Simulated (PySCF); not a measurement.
# CH8SSeSi2: core binding energies at several levels of theory, part 3 of 4

PySCF 2.14.0. Atoms count from 0. Earlier steps stand in the parts before.

### 7 Core-electron binding energies: HF, X2C

The job: settings as JSON, then the geometry in Å.

```
{"job": {"kind": "xps", "xc": "HF"}, "charge": 0, "multiplicity": 1}
Si     2.343832    -0.064909    -0.083548
S      0.768897    -1.486153    -0.375563
C     -0.675530    -0.399439    -0.097011
Si    -2.254709    -1.415481    -0.309562
Se    -4.113248    -0.141778     0.065409
H      2.290504     0.519672     1.291261
H      2.248153     1.051746    -1.073352
H      3.618276    -0.814387    -0.276298
H     -0.658477     0.032029     0.916919
H     -0.682515     0.430371    -0.823560
H     -2.310770    -2.492657     0.718137
H     -2.277683    -1.999529    -1.681447
H     -3.899220     0.670519    -1.143652
```

With the program's defaults for keys left out, this is: delta-SCF UKS HF, pcX-2 on the ionised atom, pcseg-1 elsewhere, spin-free X2C.

The log of the run:

```text
ground state, core basis on atom 0 (Si), 177 functions
  cycle   1  E = -3441.55563828  |g| = 4.28e-01
  cycle   2  E = -3441.62617174  |g| = 1.88e-01
  cycle   3  E = -3441.63716084  |g| = 5.25e-02
  cycle   4  E = -3441.63857665  |g| = 1.41e-02
  cycle   5  E = -3441.63866094  |g| = 3.17e-03
  cycle   6  E = -3441.63866848  |g| = 9.54e-04
  cycle   7  E = -3441.63866929  |g| = 2.43e-04
  E(ground) = -3441.63866929 Eh
hole in Si 1s of atom 0
  cycle   1  E = -3372.66841654  |g| = 4.32e+00
  cycle   2  E = -3373.60366166  |g| = 1.03e+00
  cycle   3  E = -3373.72117618  |g| = 1.13e-01
  cycle   4  E = -3373.72631968  |g| = 3.27e-02
  cycle   5  E = -3373.72700237  |g| = 7.29e-03
  cycle   6  E = -3373.72708336  |g| = 3.63e-03
  cycle   7  E = -3373.72710870  |g| = 1.94e-03
  cycle   8  E = -3373.72711959  |g| = 9.58e-04
  cycle   9  E = -3373.72712269  |g| = 4.91e-04
  E(ion) = -3373.72712269 Eh   <S^2> = 0.7555   hole on atom = 1.000   binding energy = 1847.967 eV
hole in Si 2p of atom 0
  cycle   1  E = -3437.38153734  |g| = 1.20e+00
  cycle   2  E = -3437.66564509  |g| = 4.23e-01
  cycle   3  E = -3437.70707715  |g| = 4.54e-02
  cycle   4  E = -3437.70843217  |g| = 1.91e-02
  cycle   5  E = -3437.70878688  |g| = 7.79e-03
  cycle   6  E = -3437.70892249  |g| = 4.51e-03
  cycle   7  E = -3437.70897893  |g| = 2.35e-03
  cycle   8  E = -3437.70899925  |g| = 1.08e-03
  cycle   9  E = -3437.70900366  |g| = 4.26e-04
  E(ion) = -3437.70900366 Eh   <S^2> = 0.7665   hole on atom = 1.002   binding energy = 106.932 eV
  2p3/2 = 106.722 eV   2p1/2 = 107.316 eV
ground state, core basis on atom 1 (S), 177 functions
  cycle   1  E = -3441.70830419  |g| = 9.90e-02
  cycle   2  E = -3441.70853289  |g| = 9.34e-03
  cycle   3  E = -3441.70854748  |g| = 2.96e-03
  cycle   4  E = -3441.70855001  |g| = 9.50e-04
  cycle   5  E = -3441.70855061  |g| = 3.69e-04
  E(ground) = -3441.70855061 Eh
hole in S 1s of atom 1
  cycle   1  E = -3349.46734246  |g| = 5.05e+00
  cycle   2  E = -3350.49943632  |g| = 1.16e+00
  cycle   3  E = -3350.65255747  |g| = 1.41e-01
  cycle   4  E = -3350.65886021  |g| = 2.84e-02
  cycle   5  E = -3350.65923224  |g| = 6.01e-03
  cycle   6  E = -3350.65926955  |g| = 2.95e-03
  cycle   7  E = -3350.65928135  |g| = 1.36e-03
  cycle   8  E = -3350.65928589  |g| = 6.36e-04
  cycle   9  E = -3350.65928705  |g| = 2.98e-04
  E(ion) = -3350.65928705 Eh   <S^2> = 0.7541   hole on atom = 1.000   binding energy = 2477.577 eV
hole in S 2p of atom 1
  cycle   1  E = -3435.07289420  |g| = 1.49e+00
  cycle   2  E = -3435.43744715  |g| = 5.61e-01
  cycle   3  E = -3435.50631460  |g| = 3.61e-02
  cycle   4  E = -3435.50732192  |g| = 1.56e-02
  cycle   5  E = -3435.50755575  |g| = 7.54e-03
  cycle   6  E = -3435.50765985  |g| = 4.30e-03
  cycle   7  E = -3435.50770385  |g| = 2.06e-03
  cycle   8  E = -3435.50771680  |g| = 7.96e-04
  cycle   9  E = -3435.50771862  |g| = 2.93e-04
  E(ion) = -3435.50771862 Eh   <S^2> = 0.7662   hole on atom = 1.001   binding energy = 168.733 eV
  2p3/2 = 168.320 eV   2p1/2 = 169.504 eV
ground state, core basis on atom 2 (C), 166 functions
  cycle   1  E = -3441.57393357  |g| = 2.80e-02
  cycle   2  E = -3441.57404595  |g| = 5.88e-03
  cycle   3  E = -3441.57405632  |g| = 2.67e-03
  cycle   4  E = -3441.57405889  |g| = 6.68e-04
  cycle   5  E = -3441.57405922  |g| = 2.10e-04
  E(ground) = -3441.57405922 Eh
hole in C 1s of atom 2
  cycle   1  E = -3430.30156477  |g| = 1.50e+00
  cycle   2  E = -3430.58543538  |g| = 9.12e-01
  cycle   3  E = -3430.87805753  |g| = 1.31e-01
  cycle   4  E = -3430.88625369  |g| = 2.56e-02
  cycle   5  E = -3430.88705090  |g| = 1.56e-02
  cycle   6  E = -3430.88761740  |g| = 8.63e-03
  cycle   7  E = -3430.88786196  |g| = 3.43e-03
  cycle   8  E = -3430.88790010  |g| = 1.43e-03
  cycle   9  E = -3430.88790641  |g| = 7.23e-04
  cycle  10  E = -3430.88790831  |g| = 3.16e-04
  E(ion) = -3430.88790831 Eh   <S^2> = 0.8029   hole on atom = 1.000   binding energy = 290.785 eV
ground state, core basis on atom 3 (Si), 177 functions
  cycle   1  E = -3441.63963521  |g| = 7.30e-02
  cycle   2  E = -3441.63984715  |g| = 9.12e-03
  cycle   3  E = -3441.63986277  |g| = 3.74e-03
  cycle   4  E = -3441.63986678  |g| = 8.38e-04
  cycle   5  E = -3441.63986712  |g| = 2.34e-04
  E(ground) = -3441.63986712 Eh
hole in Si 1s of atom 3
  cycle   1  E = -3372.66518679  |g| = 4.32e+00
  cycle   2  E = -3373.58114543  |g| = 1.05e+00
  cycle   3  E = -3373.72186171  |g| = 1.38e-01
  cycle   4  E = -3373.73077012  |g| = 3.80e-02
  cycle   5  E = -3373.73171947  |g| = 7.33e-03
  cycle   6  E = -3373.73180923  |g| = 3.64e-03
  cycle   7  E = -3373.73183219  |g| = 1.99e-03
  cycle   8  E = -3373.73184377  |g| = 9.82e-04
  cycle   9  E = -3373.73184754  |g| = 4.37e-04
  E(ion) = -3373.73184754 Eh   <S^2> = 0.7557   hole on atom = 1.000   binding energy = 1847.871 eV
hole in Si 2p of atom 3
  cycle   1  E = -3437.37839409  |g| = 1.21e+00
  cycle   2  E = -3437.65124152  |g| = 4.57e-01
  cycle   3  E = -3437.71073979  |g| = 5.46e-02
  cycle   4  E = -3437.71278448  |g| = 1.96e-02
  cycle   5  E = -3437.71320210  |g| = 7.94e-03
  cycle   6  E = -3437.71335317  |g| = 4.75e-03
  cycle   7  E = -3437.71341516  |g| = 2.60e-03
  cycle   8  E = -3437.71344361  |g| = 1.08e-03
  cycle   9  E = -3437.71344862  |g| = 3.36e-04
  E(ion) = -3437.71344862 Eh   <S^2> = 0.7695   hole on atom = 1.002   binding energy = 106.843 eV
  2p3/2 = 106.627 eV   2p1/2 = 107.221 eV
```

Run time: 50 s. Hardware: 1 thread of Intel Xeon Platinum 8488C, shared host; peak memory 0.66 GiB.

Binding energies by hole, beside the orbital energy of the ground state; the difference holds orbital relaxation and, for a density functional, its self-interaction error:

```csv
hole,stands for,environment,ΔSCF (eV; 2p as the shell's mean),−ε (eV),⟨S²⟩
Si1s on Si0,Si0,"silicon bonded to S, 3 H",1847.97,1876.8,0.755
Si2p on Si0,Si0,"silicon bonded to S, 3 H",106.92,115.8,0.767
S1s on S1,S1,"sulfur bonded to C, Si",2477.58,2510.0,0.754
S2p on S1,S1,"sulfur bonded to C, Si",168.71,180.5,0.766
C1s on C2,C2,sp3 CH2 bonded to S and Si,290.78,306.7,0.803
Si1s on Si3,Si3,"silicon bonded to C, Se, 2 H",1847.87,1876.9,0.756
Si2p on Si3,Si3,"silicon bonded to C, Se, 2 H",106.82,115.9,0.769
```

With the spin-orbit splitting: Si0 2p3/2 106.72, 2p1/2 107.32 eV; S1 2p3/2 168.32, 2p1/2 169.50 eV; Si3 2p3/2 106.63, 2p1/2 107.22 eV. The table gives each 2p level as the mean over the whole 2p shell (two parts 2p3/2, one part 2p1/2), which differs a little from the single hole in the log.

### 8 Core-electron binding energies: SCAN, X2C

Settings changed since step 7:

```diff
@@ -1,2 +1,2 @@
-{"job": {"kind": "xps", "xc": "HF"}, "charge": 0, "multiplicity": 1}
+{"job": {"kind": "xps", "basis": "pcX-1"}, "charge": 0, "multiplicity": 1}
 Si     2.343832    -0.064909    -0.083548
```

Level: delta-SCF UKS SCAN, pcX-1 on the ionised atom, pcseg-1 elsewhere, spin-free X2C.

The log of the run:

```text
ground state, core basis on atom 0 (Si), 157 functions
  cycle   1  E = -3445.66082430  |g| = 3.60e-01
  cycle   2  E = -3445.63846352  |g| = 4.50e-01
  cycle   3  E = -3445.70145996  |g| = 5.74e-02
  cycle   4  E = -3445.70234984  |g| = 2.97e-02
  cycle   5  E = -3445.70261353  |g| = 8.17e-03
  cycle   6  E = -3445.70264058  |g| = 2.01e-03
  cycle   7  E = -3445.70264337  |g| = 7.40e-04
  cycle   8  E = -3445.70264307  |g| = 2.61e-04
  E(ground) = -3445.74938925 Eh
hole in Si 1s of atom 0
  cycle   1  E = -3376.75301957  |g| = 4.35e+00
  cycle   2  E = -3374.26612874  |g| = 2.73e+00
  cycle   3  E = -3358.55260387  |g| = 3.21e+00
  cycle   4  E = -3377.59097549  |g| = 5.62e-01
  cycle   5  E = -3377.53270878  |g| = 6.32e-01
  cycle   6  E = -3377.80807921  |g| = 1.05e-01
  cycle   7  E = -3377.81419602  |g| = 6.22e-02
  cycle   8  E = -3377.81690622  |g| = 1.83e-02
  cycle   9  E = -3377.81710935  |g| = 6.37e-03
  cycle  10  E = -3377.81713238  |g| = 2.15e-03
  cycle  11  E = -3377.81713582  |g| = 4.10e-04
  E(ion) = -3377.87344603 Eh   <S^2> = 0.7526   hole on atom = 1.000   binding energy = 1846.998 eV
hole in Si 2p of atom 0
  cycle   1  E = -3441.40880240  |g| = 1.23e+00
  cycle   2  E = -3439.54730527  |g| = 1.63e+00
  cycle   3  E = -3441.39572068  |g| = 6.38e-01
  cycle   4  E = -3441.72716618  |g| = 1.04e-01
  cycle   5  E = -3441.73272932  |g| = 9.15e-02
  cycle   6  E = -3441.73768660  |g| = 3.29e-02
  cycle   7  E = -3441.73832636  |g| = 6.67e-03
  cycle   8  E = -3441.73835450  |g| = 2.26e-03
  cycle   9  E = -3441.73835989  |g| = 8.59e-04
  cycle  10  E = -3441.73835955  |g| = 4.60e-04
  E(ion) = -3441.79724819 Eh   <S^2> = 0.7528   hole on atom = 1.002   binding energy = 107.543 eV
  2p3/2 = 107.296 eV   2p1/2 = 107.918 eV
ground state, core basis on atom 1 (S), 157 functions
  cycle   1  E = -3445.75093063  |g| = 2.63e-01
  cycle   2  E = -3445.75065204  |g| = 5.64e-02
  cycle   3  E = -3445.75013163  |g| = 7.09e-02
  cycle   4  E = -3445.75177237  |g| = 5.87e-03
  cycle   5  E = -3445.75177905  |g| = 2.32e-03
  cycle   6  E = -3445.75178413  |g| = 3.71e-04
  E(ground) = -3445.82499902 Eh
hole in S 1s of atom 1
  cycle   1  E = -3353.51451085  |g| = 5.08e+00
  cycle   2  E = -3352.20583322  |g| = 2.50e+00
  cycle   3  E = -3343.25495487  |g| = 3.13e+00
  cycle   4  E = -3354.65110650  |g| = 3.79e-01
  cycle   5  E = -3354.65685982  |g| = 3.61e-01
  cycle   6  E = -3354.73794855  |g| = 7.05e-02
  cycle   7  E = -3354.74047765  |g| = 2.87e-02
  cycle   8  E = -3354.74087407  |g| = 1.07e-02
  cycle   9  E = -3354.74095589  |g| = 2.28e-03
  cycle  10  E = -3354.74096029  |g| = 7.95e-04
  cycle  11  E = -3354.74096083  |g| = 1.95e-04
  E(ion) = -3354.80659780 Eh   <S^2> = 0.7514   hole on atom = 1.000   binding energy = 2476.737 eV
hole in S 2p of atom 1
  cycle   1  E = -3439.07255620  |g| = 1.52e+00
  cycle   2  E = -3437.43814762  |g| = 1.75e+00
  cycle   3  E = -3438.96821967  |g| = 8.73e-01
  cycle   4  E = -3439.49395940  |g| = 1.92e-01
  cycle   5  E = -3439.50753039  |g| = 1.65e-01
  cycle   6  E = -3439.52294268  |g| = 2.32e-02
  cycle   7  E = -3439.52322474  |g| = 9.74e-03
  cycle   8  E = -3439.52328807  |g| = 2.86e-03
  cycle   9  E = -3439.52329468  |g| = 1.03e-03
  cycle  10  E = -3439.52329472  |g| = 4.57e-04
  E(ion) = -3439.60411971 Eh   <S^2> = 0.7531   hole on atom = 1.001   binding energy = 169.279 eV
  2p3/2 = 169.066 eV   2p1/2 = 170.316 eV
ground state, core basis on atom 2 (C), 145 functions
  cycle   1  E = -3445.60501836  |g| = 5.09e-02
  cycle   2  E = -3445.60397913  |g| = 7.79e-02
  cycle   3  E = -3445.60562206  |g| = 7.43e-03
  cycle   4  E = -3445.60563723  |g| = 4.04e-03
  cycle   5  E = -3445.60564215  |g| = 1.14e-03
  cycle   6  E = -3445.60563995  |g| = 8.69e-05
  E(ground) = -3445.69393999 Eh
hole in C 1s of atom 2
  cycle   1  E = -3434.32137311  |g| = 1.51e+00
  cycle   2  E = -3431.75107566  |g| = 2.37e+00
  cycle   3  E = -3432.55296178  |g| = 1.26e+00
  cycle   4  E = -3433.76164462  |g| = 1.01e+00
  cycle   5  E = -3434.89786767  |g| = 1.46e-01
  cycle   6  E = -3434.90194931  |g| = 1.25e-01
  cycle   7  E = -3434.91215629  |g| = 2.51e-02
  cycle   8  E = -3434.91262823  |g| = 9.63e-03
  cycle   9  E = -3434.91267832  |g| = 6.24e-03
  cycle  10  E = -3434.91271487  |g| = 2.12e-03
  cycle  11  E = -3434.91271970  |g| = 7.97e-04
  cycle  12  E = -3434.91271926  |g| = 3.19e-04
  E(ion) = -3435.00129684 Eh   <S^2> = 0.7753   hole on atom = 1.000   binding energy = 290.962 eV
ground state, core basis on atom 3 (Si), 157 functions
  cycle   1  E = -3445.70373006  |g| = 1.84e-01
  cycle   2  E = -3445.70309632  |g| = 6.70e-02
  cycle   3  E = -3445.70237966  |g| = 7.99e-02
  cycle   4  E = -3445.70420671  |g| = 7.67e-03
  cycle   5  E = -3445.70421824  |g| = 2.34e-03
  cycle   6  E = -3445.70421830  |g| = 2.19e-04
  E(ground) = -3445.75000169 Eh
hole in Si 1s of atom 3
  cycle   1  E = -3376.74903368  |g| = 4.35e+00
  cycle   2  E = -3375.38714138  |g| = 2.46e+00
  cycle   3  E = -3371.90439396  |g| = 2.34e+00
  cycle   4  E = -3377.49231272  |g| = 6.53e-01
  cycle   5  E = -3377.59900872  |g| = 5.40e-01
  cycle   6  E = -3377.81333431  |g| = 9.82e-02
  cycle   7  E = -3377.81746801  |g| = 6.34e-02
  cycle   8  E = -3377.81982806  |g| = 1.76e-02
  cycle   9  E = -3377.82001402  |g| = 4.82e-03
  cycle  10  E = -3377.82002943  |g| = 1.75e-03
  cycle  11  E = -3377.82002892  |g| = 2.71e-04
  E(ion) = -3377.87500702 Eh   <S^2> = 0.7526   hole on atom = 1.000   binding energy = 1846.973 eV
hole in Si 2p of atom 3
  cycle   1  E = -3441.40530081  |g| = 1.24e+00
  cycle   2  E = -3440.96741607  |g| = 1.30e+00
  cycle   3  E = -3441.61431924  |g| = 4.09e-01
  cycle   4  E = -3441.73125061  |g| = 1.21e-01
  cycle   5  E = -3441.73861296  |g| = 6.52e-02
  cycle   6  E = -3441.74112792  |g| = 1.25e-02
  cycle   7  E = -3441.74122076  |g| = 3.68e-03
  cycle   8  E = -3441.74122694  |g| = 1.72e-03
  cycle   9  E = -3441.74123070  |g| = 4.41e-04
  E(ion) = -3441.79883329 Eh   <S^2> = 0.7530   hole on atom = 1.002   binding energy = 107.517 eV
  2p3/2 = 107.264 eV   2p1/2 = 107.887 eV
```

Run time: 36 s. Hardware: 1 thread of Intel Xeon Platinum 8488C, shared host; peak memory 0.51 GiB.

Binding energies by hole, beside the orbital energy of the ground state; the difference holds orbital relaxation and, for a density functional, its self-interaction error:

```csv
hole,stands for,environment,ΔSCF (eV; 2p as the shell's mean),−ε (eV),⟨S²⟩
Si1s on Si0,Si0,"silicon bonded to S, 3 H",1847.00,1794.0,0.753
Si2p on Si0,Si0,"silicon bonded to S, 3 H",107.50,96.9,0.753
S1s on S1,S1,"sulfur bonded to C, Si",2476.74,2414.9,0.751
S2p on S1,S1,"sulfur bonded to C, Si",169.48,158.1,0.753
C1s on C2,C2,sp3 CH2 bonded to S and Si,290.96,274.7,0.775
Si1s on Si3,Si3,"silicon bonded to C, Se, 2 H",1846.97,1794.2,0.753
Si2p on Si3,Si3,"silicon bonded to C, Se, 2 H",107.47,97.0,0.753
```

With the spin-orbit splitting: Si0 2p3/2 107.30, 2p1/2 107.92 eV; S1 2p3/2 169.07, 2p1/2 170.32 eV; Si3 2p3/2 107.26, 2p1/2 107.89 eV. The table gives each 2p level as the mean over the whole 2p shell (two parts 2p3/2, one part 2p1/2), which differs a little from the single hole in the log.

(Part 3 of 4 ends here.)
